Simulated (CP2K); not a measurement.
**C2H5GeNO (SMILES [H]/N=C1/[CH2][GeH2][O]1): PM6**

Aim: the energy difference between two shapes of C2H5GeNO at PM6, from 2 runs. 

Program for the calculation: CP2K 2026.2.

2 further runs of the same task are left out: 1 that didn't finish, 1 set aside as unsound or not needed.

### 1 The molecule

C2H5GeNO has 10 atoms, charge 0, and is taken as a singlet. As SMILES, `[H]/N=C1/[CH2][GeH2][O]1`. Geometry: a rough force-field guess.

Bond lengths: N1–C2 1.259 Å, C2–C3 1.470 Å, C3–Ge4 1.860 Å, C2–O5 1.461 Å, Ge4–O5 1.883 Å, N1–H6 1.117 Å, C3–H7 1.125 Å, C3–H8 1.118 Å, Ge4–H9 1.470 Å, Ge4–H10 1.550 Å. Some angles: N1–C2–C3 129.6°, N1–C2–O5 135.6°, C3–C2–O5 94.8°, C2–C3–Ge4 97.7°, C3–Ge4–O5 70.4°, C2–O5–Ge4 97.1°, C2–N1–H6 116.7°, C2–C3–H7 114.4°, C2–C3–H8 114.8°, Ge4–C3–H7 109.0°.

### 2 Energy and forces at PM6

run.inp

```
&GLOBAL
  PROJECT_NAME run
  RUN_TYPE ENERGY_FORCE
  PRINT_LEVEL MEDIUM
&END GLOBAL

&FORCE_EVAL
  METHOD Quickstep
  &DFT
    # Quickstep
    &QS
      METHOD PM6
      EPS_DEFAULT 1.0E-10
      &SE
        &COULOMB
          CUTOFF [angstrom] 50
          RC_RANGE [angstrom] 0
        &END COULOMB
        &EXCHANGE
          CUTOFF [angstrom] 50
          RC_RANGE [angstrom] 0
        &END EXCHANGE
      &END SE
    &END QS
    # isolated system
    &POISSON
      PERIODIC NONE
      POISSON_SOLVER ANALYTIC
    &END POISSON
    &SCF
      SCF_GUESS ATOMIC
      EPS_SCF 1.0E-06
      MAX_SCF 100
      ADDED_MOS 2
      &DIAGONALIZATION
        ALGORITHM STANDARD
      &END DIAGONALIZATION
      &MIXING
        METHOD DIRECT_P_MIXING
        ALPHA 0.4
      &END MIXING
    &END SCF
    &PRINT
      &MOMENTS
        PERIODIC F
        REFERENCE COM
        MAX_MOMENT 1
      &END MOMENTS
      &MO ON
        ENERGIES T
        OCCUPATION_NUMBERS T
        NDIGITS 6
        &EACH
          QS_SCF 0
        &END EACH
        ADD_LAST NUMERIC
      &END MO
      &HIRSHFELD OFF
      &END HIRSHFELD
    &END PRINT
  &END DFT
  # structure
  &SUBSYS
    # vacuum box
    &CELL
      ABC 13.2 11.2 10.7
      PERIODIC NONE
    &END CELL
    &COORD
      N     -2.123700    -0.686200    -0.232900
      C     -0.981600    -0.158000    -0.180400
      C      0.264800    -0.678400     0.398900
      Ge     1.365200     0.753300    -0.046400
      O     -0.381700     1.082300    -0.666900
      H     -2.933400    -0.085400    -0.713000
      H      0.245100    -0.791800     1.517800
      H      0.674300    -1.586100    -0.108800
      H      2.283900     0.464700    -1.157300
      H      1.670400     1.634500     1.191900
    &END COORD
    &TOPOLOGY
      &CENTER_COORDINATES
      &END CENTER_COORDINATES
    &END TOPOLOGY
  &END SUBSYS
  # extra output
  &PRINT
    &FORCES ON
    &END FORCES
  &END PRINT
&END FORCE_EVAL
```

On the command line:

```
OMP_NUM_THREADS=1 cp2k.psmp -i run.inp -o run.out
```

Standard output:

```text
CP2K| version string:                                       CP2K version 2026.2
[...]
 GLOBAL| Method name                                                        CP2K
[...]
 GLOBAL| Run type                                                   ENERGY_FORCE
[...]
                             - Atoms:                                         10
[...]
                             - Spherical basis functions:                     25
[...]
 Number of electrons:                                                         28
[...]
     1 P_Mix/Diag. 0.40E+00    0.0     0.79478527       -24.8589640071 -2.49E+01
[...]
    17 DIIS/Diag.  0.11E-06    0.0     0.00000031       -31.6912983622 -8.40E-12
  *** SCF run converged in    17 steps ***
  Core-core repulsion energy [eV]:                           1968.06646291052061
  Core Hamiltonian energy [eV]:                             -1407.09026443126845
  Two-electron integral energy [eV]:                        -2846.68056625268309
  Electronic energy [eV]:                                   -2830.43054755761023
  Total energy [eV]:                                         -862.36408464708950
  Atomic reference energy [eV]:                               862.87092866554633
  Heat of formation [kcal/mol]:                                11.68810165698366
[...]
 SE_DIPOLE| Moment [Debye]         -4.43839451      -0.60301930      -0.94590097
 SE_DIPOLE| Derivative [a.u.]       0.00000000       0.00000000       0.00000000
 ENERGY| Total FORCE_EVAL ( QS ) energy [hartree]            -31.691298362222653
 FORCES| Atomic forces [hartree/bohr]
 FORCES|   Atom     x               y               z               |f|
 FORCES|      1 -4.53486697E-02  3.89410908E-02 -2.67307672E-02   6.54785790E-02
 FORCES|      2  4.14096005E-02  3.18583723E-02 -9.69577283E-03   5.31386762E-02
 FORCES|      3  2.29166968E-02 -5.80828958E-02  3.85894169E-02   7.34025945E-02
 FORCES|      4  8.06256158E-03  3.61507776E-02  1.39576469E-02   3.95815554E-02
 FORCES|      5 -4.18681389E-02 -2.83397673E-03 -7.60307735E-03   4.26471484E-02
 FORCES|      6  2.95697213E-02 -2.67699154E-02  1.83329382E-02   4.38986721E-02
 FORCES|      7 -7.79427805E-03 -1.19743249E-02 -8.44381348E-03   1.65961807E-02
 FORCES|      8 -1.27375788E-02 -6.84231128E-03  9.08823774E-03   1.70780327E-02
 FORCES|      9  7.78059157E-03  4.37672208E-03 -9.67945369E-03   1.31675786E-02
 FORCES|     10 -1.99050624E-03 -4.82353867E-03 -1.78153551E-02   1.85638229E-02
 FORCES| Sum     8.32667268E-17 -6.24500451E-17  6.24500451E-16
 FORCES| Total atomic force                                       6.33114658E-16
[...]
```

It took 0.28 s on 1 thread of Arm Neoverse V1, shared host.

### 3 The distorted shape at the same level

calc.inp

```
&GLOBAL
   PROJECT_NAME calc
   RUN_TYPE ENERGY_FORCE
   PRINT_LEVEL MEDIUM
&END
&FORCE_EVAL
   METHOD QUICKSTEP
   &DFT
      &QS
         METHOD PM6
         EPS_DEFAULT 1.0E-10
         &SE
            &COULOMB
               CUTOFF [angstrom] 50
               RC_RANGE [angstrom] 0
            &END
            &EXCHANGE
               CUTOFF [angstrom] 50
               RC_RANGE [angstrom] 0
            &END
         &END
      &END
      ! isolated system
      &POISSON
         PERIODIC NONE
         POISSON_SOLVER ANALYTIC
      &END
      &SCF
         SCF_GUESS ATOMIC
         EPS_SCF 1.0E-06
         MAX_SCF 100
         ADDED_MOS 2
         &DIAGONALIZATION
            ALGORITHM STANDARD
         &END
         &MIXING
            METHOD DIRECT_P_MIXING
            ALPHA 0.4
         &END
      &END
      &PRINT
         &MOMENTS
            PERIODIC F
            REFERENCE COM
            MAX_MOMENT 1
         &END
         &MO ON
            ENERGIES T
            OCCUPATION_NUMBERS T
            NDIGITS 6
            &EACH
               QS_SCF 0
            &END
            ADD_LAST NUMERIC
         &END
         &HIRSHFELD OFF
         &END
      &END
   &END
   ! structure
   &SUBSYS
      ! vacuum box
      &CELL
         ABC 13.2 11.2 10.6
         PERIODIC NONE
      &END
      &COORD
         N     -2.127464    -0.708601    -0.266264
         C     -1.064895    -0.172751    -0.243092
         C      0.278856    -0.670424     0.319062
         Ge     1.451297     0.764731    -0.064594
         O     -0.331139     1.037431    -0.717856
         H     -2.958089    -0.085177    -0.859830
         H      0.241002    -0.814807     1.475039
         H      0.671635    -1.571314    -0.019123
         H      2.249662     0.490799    -1.117813
         H      1.697986     1.629485     1.205605
      &END
      &TOPOLOGY
         &CENTER_COORDINATES
         &END
      &END
   &END
   &PRINT
      &FORCES ON
      &END
   &END
&END
```

On the command line:

```
OMP_NUM_THREADS=1 cp2k.psmp -i calc.inp -o calc.out
```

Standard output:

```text
CP2K| version string:                                       CP2K version 2026.2
[...]
 GLOBAL| Method name                                                        CP2K
[...]
 GLOBAL| Run type                                                   ENERGY_FORCE
[...]
                             - Atoms:                                         10
[...]
                             - Spherical basis functions:                     25
[...]
 Number of electrons:                                                         28
[...]
     1 P_Mix/Diag. 0.40E+00    0.0     0.82193261       -24.8181201334 -2.48E+01
[...]
    17 DIIS/Diag.  0.11E-06    0.0     0.00000045       -31.6408980696 -8.51E-12
  *** SCF run converged in    17 steps ***
  Core-core repulsion energy [eV]:                           1961.87824962905256
  Core Hamiltonian energy [eV]:                             -1406.73975261575583
  Two-electron integral energy [eV]:                        -2832.26223990149083
  Electronic energy [eV]:                                   -2822.87087256650148
  Total energy [eV]:                                         -860.99262293744880
  Atomic reference energy [eV]:                               862.87092866554633
  Heat of formation [kcal/mol]:                                43.31476251754504
[...]
 SE_DIPOLE| Moment [Debye]         -3.76017439      -0.51151385      -1.07978497
 SE_DIPOLE| Derivative [a.u.]       0.00000000       0.00000000       0.00000000
 ENERGY| Total FORCE_EVAL ( QS ) energy [hartree]            -31.640898069577915
 FORCES| Atomic forces [hartree/bohr]
 FORCES|   Atom     x               y               z               |f|
 FORCES|      1 -1.62091204E-01  1.09920394E-02 -5.26554334E-02   1.70783424E-01
 FORCES|      2  2.15472659E-01  6.92931498E-02  9.49789701E-03   2.26539660E-01
 FORCES|      3 -1.15948828E-02 -3.44448465E-02  7.63656569E-02   8.45730591E-02
 FORCES|      4 -5.96629638E-02  3.13764935E-02  6.00573549E-02   9.02831073E-02
 FORCES|      5 -5.45042020E-02  1.00598127E-02 -1.32277329E-02   5.69814073E-02
 FORCES|      6  3.76755543E-02 -4.09075051E-02  3.54214305E-02   6.59359470E-02
 FORCES|      7 -8.09366308E-03 -1.28830504E-03 -2.33518726E-02   2.47482740E-02
 FORCES|      8 -1.96365878E-03 -3.23789041E-02 -1.41976896E-02   3.54093741E-02
 FORCES|      9  4.69867749E-02 -6.63920269E-03 -5.79174268E-02   7.48749915E-02
 FORCES|     10 -2.22441416E-03 -6.06273202E-03 -1.99921841E-02   2.10093351E-02
 FORCES| Sum     2.35922393E-16  8.25728375E-16  2.77555756E-17
 FORCES| Total atomic force                                       8.59218887E-16
[...]
```

It took 0.28 s on 1 thread of Arm Neoverse V1, shared host.

### 4 Summary of results

Level: PM6.

| quantity | value |
| --- | --- |
| first shape: total energy | -31.69130 Eh |
| first shape: dipole moment | 4.58 D |
| first shape: HOMO energy | -10.11 eV |
| first shape: LUMO energy | -0.36 eV |
| first shape: HOMO–LUMO gap | 9.75 eV |
| first shape: heat of formation at this unrelaxed shape | 11.7 kcal/mol |
| first shape: largest force on an atom | 3.775 eV/Å |
| distorted shape: total energy | -31.64090 Eh |
| distorted shape: dipole moment | 3.95 D |
| distorted shape: HOMO energy | -9.57 eV |
| distorted shape: LUMO energy | -0.38 eV |
| distorted shape: HOMO–LUMO gap | 9.19 eV |
| distorted shape: heat of formation at this unrelaxed shape | 43.3 kcal/mol |
| distorted shape: largest force on an atom | 11.649 eV/Å |
| energy change with the atoms displaced | 1.371 eV |

With the atoms displaced the energy rises by 1.37 eV (32 kcal/mol). The first shape isn't relaxed at this level, so the change isn't measured from a minimum. The largest force (first shape) is 3.77 eV/Å: the shape isn't a stationary point for this species at this level.
